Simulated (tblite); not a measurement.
**SiAsH5O (SMILES O[SiH2][AsH2]) at GFN2-xTB**

What is the electronic atomisation energy of SiAsH5O at GFN2-xTB? 

The results are computed with tblite 0.8.0.

18 further runs of the same task are left out: 18 set aside as unsound or not needed.

## Step 1: Starting point

SiAsH5O: 8 atoms, total charge 0, spin state singlet. SMILES: `O[SiH2][AsH2]`. The shape comes from GFN2-xTB, which is rough for such elements, and wasn't checked as a minimum. This is one conformer, not always the lowest.

Bond lengths: O1–Si2 1.633 Å, Si2–As3 2.312 Å, O1–H4 0.953 Å, Si2–H5 1.472 Å, Si2–H6 1.473 Å, As3–H7 1.505 Å, As3–H8 1.502 Å. Angles: O1–Si2–As3 100.5°, O1–Si2–H5 109.0°, O1–Si2–H6 109.3°, As3–Si2–H5 118.3°, As3–Si2–H6 113.8°, Si2–O1–H4 121.4°, Si2–As3–H7 92.1°, Si2–As3–H8 92.9°, H5–Si2–H6 105.7°, H7–As3–H8 89.0°.

## Step 2: Energy and gradient at GFN2-xTB

File calc.py:

```python
"""GFN2-xTB energy and gradient"""
import json
import numpy as np
from tblite.interface import Calculator

symbols = ["O", "Si", "As", "H", "H", "H", "H", "H"]
numbers = np.array([8, 14, 33, 1, 1, 1, 1, 1])
positions = np.array([
    [-1.695490, 0.234100, -0.226020],
    [-0.088550, 0.524000, -0.221690],
    [0.627760, -1.086560, 1.274130],
    [-2.293220, 0.760660, -0.749500],
    [0.411890, 0.462820, -1.604390],
    [0.156450, 1.904430, 0.229110],
    [2.067710, -0.684600, 1.103190],
    [0.813460, -2.114860, 0.195170],
]) / 0.529177210903  # angstrom to bohr

xtb = Calculator("GFN2-xTB", numbers, positions, charge=0, uhf=0)
xtb.set("verbosity", 0)
xtb.set("accuracy", 0.1)
xtb.add("spin-polarization", 1.0)
res = xtb.singlepoint()

print(f"Energy: {res.get('energy') * 27.211386:.8f} eV")
eps = np.atleast_2d(res.get("orbital-energies")) * 27.211386
occ = np.atleast_2d(res.get("orbital-occupations"))
filled = occ.sum(axis=0) if eps.shape[0] == 1 else occ[0]
homo = np.nonzero(filled > 0.5)[0].max()
print("  MO   occupation   energy/eV")
for i in range(max(0, homo - 4), min(eps.shape[1], homo + 5)):
    print(f"{i + 1:4d} {filled[i]:10.4f} {eps[0, i]:12.4f}")
mu = res.get("dipole") * 2.541746
print(f"Dipole moment: {np.linalg.norm(mu):.4f} D, components " + " ".join(f"{c:.4f}" for c in mu))
q = res.get("charges")
g = res.get("gradient")
print("atom     charge      dE/dx        dE/dy        dE/dz   (Eh/bohr)")
for i, s in enumerate(symbols):
    print(f"{s:<2}{i + 1:<3} {q[i]:9.4f} {g[i, 0]:12.7f} {g[i, 1]:12.7f} {g[i, 2]:12.7f}")
print(f"gradient norm {np.linalg.norm(g):.6f} Eh/bohr")
out = {k: np.asarray(res.get(k)).tolist() for k in ("energy", "gradient", "charges", "dipole", "orbital-energies", "orbital-occupations")}
out.update(symbols=symbols, positions=(positions * 0.529177210903).tolist())
json.dump(out, open("results.json", "w"))
```

Run with:

```console
$ python calc.py
```

Output:

```text
Energy: -292.78007871 eV
  MO   occupation   energy/eV
   6     1.0000     -12.9156
   7     1.0000     -11.8240
   8     1.0000     -11.4398
   9     1.0000     -11.1958
  10     1.0000      -9.9823
  11     0.0000      -5.0679
  12     0.0000      -4.7877
  13     0.0000      -4.2392
  14     0.0000      -3.3035
Dipole moment: 2.0356 D, components -0.6237 1.2864 -1.4491
atom     charge      dE/dx        dE/dy        dE/dz   (Eh/bohr)
O 1     -0.4887    0.0000877   -0.0000015    0.0000045
Si2      0.4901   -0.0001208    0.0000364   -0.0000471
As3      0.0272    0.0000120    0.0000520   -0.0000074
H 4      0.2863   -0.0000087   -0.0000186   -0.0000244
H 5     -0.0963    0.0000424    0.0000111    0.0000336
H 6     -0.1115   -0.0000335   -0.0000021    0.0000378
H 7     -0.0629    0.0000711   -0.0000520   -0.0000385
H 8     -0.0443   -0.0000502   -0.0000253    0.0000415
gradient norm 0.000222 Eh/bohr
```

Wall time 0.37 s (1 thread of Intel Xeon at 2.50GHz (Skylake/Cascade Lake), shared host).

## Step 3: The As atom: the energy at GFN2-xTB

File script.py:

```python
import json
import numpy as np
from tblite.interface import Calculator

symbols = ["As"]
numbers = np.array([33])
positions = np.array([  # bohr
    [0.000000, 0.000000, 0.000000],
])

xtb = Calculator("GFN2-xTB", numbers, positions, charge=0, uhf=3)
xtb.set("verbosity", 0)
xtb.set("accuracy", 0.1)
xtb.add("spin-polarization", 1.0)
result = xtb.singlepoint()

print(f"E(total): {result.get('energy') * 627.5095:.8f} kcal/mol")
eps = np.atleast_2d(result.get("orbital-energies")) * 27.211386
occ = np.atleast_2d(result.get("orbital-occupations"))
filled = occ.sum(axis=0) if eps.shape[0] == 1 else occ[0]
homo = np.nonzero(filled > 0.5)[0].max()
print(f"HOMO {eps[0, homo]:.4f} eV")
if homo + 1 < eps.shape[1]:
    print(f"LUMO {eps[0, homo + 1]:.4f} eV, gap {eps[0, homo + 1] - eps[0, homo]:.4f} eV")
mu = result.get("dipole") * 2.541746
print(f"Dipole moment: {np.linalg.norm(mu):.4f} D, components " + " ".join(f"{c:.4f}" for c in mu))
q = result.get("charges")
print("Charges:", " ".join(f"{s}{i + 1}={c:+.4f}" for i, (s, c) in enumerate(zip(symbols, q))))
out = {k: np.asarray(result.get(k)).tolist() for k in ("energy", "gradient", "charges", "dipole", "orbital-energies", "orbital-occupations")}
out.update(symbols=symbols, positions=(positions * 0.529177210903).tolist())
json.dump(out, open("results.json", "w"))
```

Run with:

```console
$ python script.py
```

Output:

```text
E(total): -1441.31725532 kcal/mol
HOMO -9.1990 eV
LUMO 0.3136 eV, gap 9.5126 eV
Dipole moment: 0.0000 D, components -0.0000 -0.0000 -0.0000
Charges: As1=+0.0000
```

Run time: 0.35 s. Hardware: 1 thread of Intel Xeon at 2.50GHz (Skylake/Cascade Lake), shared host.

## Step 4: The H atom: the energy at GFN2-xTB

File start.xyz:

```xyz
1

H      0.000000     0.000000     0.000000
```

File script.py:

```python
import json
import numpy as np
from tblite.interface import Calculator
from tblite.interface import symbols_to_numbers

symbols = list(map(str, np.loadtxt("start.xyz", skiprows=2, usecols=0, dtype=str, ndmin=1)))
numbers = np.array(symbols_to_numbers(symbols))
positions = np.loadtxt("start.xyz", skiprows=2, usecols=(1, 2, 3), ndmin=2) / 0.529177210903

xtb = Calculator("GFN2-xTB", numbers, positions, charge=0, uhf=1)
xtb.set("verbosity", 0)
xtb.set("accuracy", 0.1)
xtb.add("spin-polarization", 1.0)
res = xtb.singlepoint()

print(f"E(total): {res.get('energy') * 627.5095:.8f} kcal/mol")
eps = np.atleast_2d(res.get("orbital-energies")) * 27.211386
occ = np.atleast_2d(res.get("orbital-occupations"))
filled = occ.sum(axis=0) if eps.shape[0] == 1 else occ[0]
homo = np.nonzero(filled > 0.5)[0].max()
print(f"HOMO {eps[0, homo]:.4f} eV")
if homo + 1 < eps.shape[1]:
    print(f"LUMO {eps[0, homo + 1]:.4f} eV, gap {eps[0, homo + 1] - eps[0, homo]:.4f} eV")
mu = res.get("dipole") * 2.541746
print(f"dipole: {np.linalg.norm(mu):.4f} D, components " + " ".join(f"{c:.4f}" for c in mu))
q = res.get("charges")
print("Charges:", " ".join(f"{s}{i + 1}={c:+.4f}" for i, (s, c) in enumerate(zip(symbols, q))))
out = {k: np.asarray(res.get(k)).tolist() for k in ("energy", "gradient", "charges", "dipole", "orbital-energies", "orbital-occupations")}
out.update(symbols=symbols, positions=(positions * 0.529177210903).tolist())
json.dump(out, open("results.json", "w"))
```

Run the same way, it converges to -0.42930 Eh (log not shown).

## Step 5: The O atom: the energy at GFN2-xTB

File start.xyz:

```xyz
1

O      0.000000     0.000000     0.000000
```

File calc.py:

```python
import json
import numpy as np
from tblite.interface import Calculator
from tblite.interface import symbols_to_numbers

symbols = list(map(str, np.loadtxt("start.xyz", skiprows=2, usecols=0, dtype=str, ndmin=1)))
numbers = np.array(symbols_to_numbers(symbols))
positions = np.loadtxt("start.xyz", skiprows=2, usecols=(1, 2, 3), ndmin=2) / 0.5291772

calc = Calculator("GFN2-xTB", numbers, positions, charge=0, uhf=2)
calc.set("verbosity", 0)
calc.set("accuracy", 0.1)
calc.add("spin-polarization", 1.0)
wfn = calc.singlepoint()

print(f"Total energy: {wfn.get('energy') * 627.5095:.8f} kcal/mol")
eps = np.atleast_2d(wfn.get("orbital-energies")) * 27.211386
occ = np.atleast_2d(wfn.get("orbital-occupations"))
filled = occ.sum(axis=0) if eps.shape[0] == 1 else occ[0]
homo = np.nonzero(filled > 0.5)[0].max()
print(f"HOMO {eps[0, homo]:.4f} eV")
if homo + 1 < eps.shape[1]:
    print(f"LUMO {eps[0, homo + 1]:.4f} eV, gap {eps[0, homo + 1] - eps[0, homo]:.4f} eV")
mu = wfn.get("dipole") * 2.541746
print(f"dipole: {np.linalg.norm(mu):.4f} D, components " + " ".join(f"{c:.4f}" for c in mu))
q = wfn.get("charges")
print("Charges:", " ".join(f"{s}{i + 1}={c:+.4f}" for i, (s, c) in enumerate(zip(symbols, q))))
out = {k: np.asarray(wfn.get(k)).tolist() for k in ("energy", "gradient", "charges", "dipole", "orbital-energies", "orbital-occupations")}
out.update(symbols=symbols, positions=(positions * 0.529177210903).tolist())
json.dump(out, open("results.json", "w"))
```

Run the same way, it converges to -3.82331 Eh (log not shown).

## Step 6: The Si atom: the energy at GFN2-xTB

File job.py:

```python
"""GFN2-xTB single point with ASE"""
import json
import numpy as np
from ase import Atoms
from tblite.ase import TBLite
from ase.units import Hartree
from ase.units import Debye

mol = Atoms(
    symbols=["Si"],
    positions=[
        [0.000000, 0.000000, 0.000000],
    ],
)
start = mol.get_positions()

mol.calc = TBLite(
    method="GFN2-xTB",
    multiplicity=3,
    accuracy=0.1,
    spin_polarization=1.0,
    verbosity=0,
)
print(f"E: {mol.get_potential_energy() / Hartree:.6f} Eh")
print(f"Dipole: {np.linalg.norm(mol.get_dipole_moment()) / Debye:.4f} D")
print("Charges:", np.round(mol.get_charges(), 4))
json.dump(dict(energy=mol.get_potential_energy(), forces=mol.get_forces().tolist(), dipole=mol.get_dipole_moment().tolist(), charges=mol.get_charges().tolist(),
               symbols=mol.get_chemical_symbols(), start=start.tolist(), final=mol.positions.tolist()), open("results.json", "w"))
```

Run with:

```console
$ python job.py
```

Output:

```text
E: -1.598360 Eh
Dipole: 0.0000 D
Charges: [-0.]
```

Run time: 0.53 s. Hardware: 1 thread of Intel Xeon at 2.50GHz (Skylake/Cascade Lake), shared host.

## Step 7: What came out

Level: GFN2-xTB.

| quantity | value |
| --- | --- |
| molecule: total energy | -10.75947 Eh |
| molecule: dipole moment | 2.04 D |
| molecule: HOMO energy | -9.98 eV |
| molecule: LUMO energy | -5.07 eV |
| molecule: HOMO–LUMO gap | 4.91 eV |
| molecule: largest force on an atom | 0.007 eV/Å |
| As atom: total energy | -2.29689 Eh |
| As atom: dipole moment | 0.00 D |
| As atom: HOMO energy (as the program lists it) | -9.20 eV |
| As atom: LUMO energy (as the program lists it) | 0.31 eV |
| As atom: largest force on an atom | 0.000 eV/Å |
| H atom: total energy | -0.42930 Eh |
| H atom: dipole moment | 0.00 D |
| H atom: HOMO energy (as the program lists it) | -12.66 eV |
| H atom: largest force on an atom | 0.000 eV/Å |
| O atom: total energy | -3.82331 Eh |
| O atom: dipole moment | 0.00 D |
| O atom: HOMO energy (as the program lists it) | -17.02 eV |
| O atom: largest force on an atom | 0.000 eV/Å |
| Si atom: total energy | -1.59836 Eh |
| Si atom: dipole moment | 0.00 D |
| Si atom: largest force on an atom | 0.000 eV/Å |
| electronic atomisation energy | 24.339 eV |

Taking the molecule apart into free atoms costs 24.34 eV (561 kcal/mol), before zero-point energy and without spin-orbit coupling. Tight-binding and semi-empirical models aren't fitted to free atoms, so this value can be far from the true one.
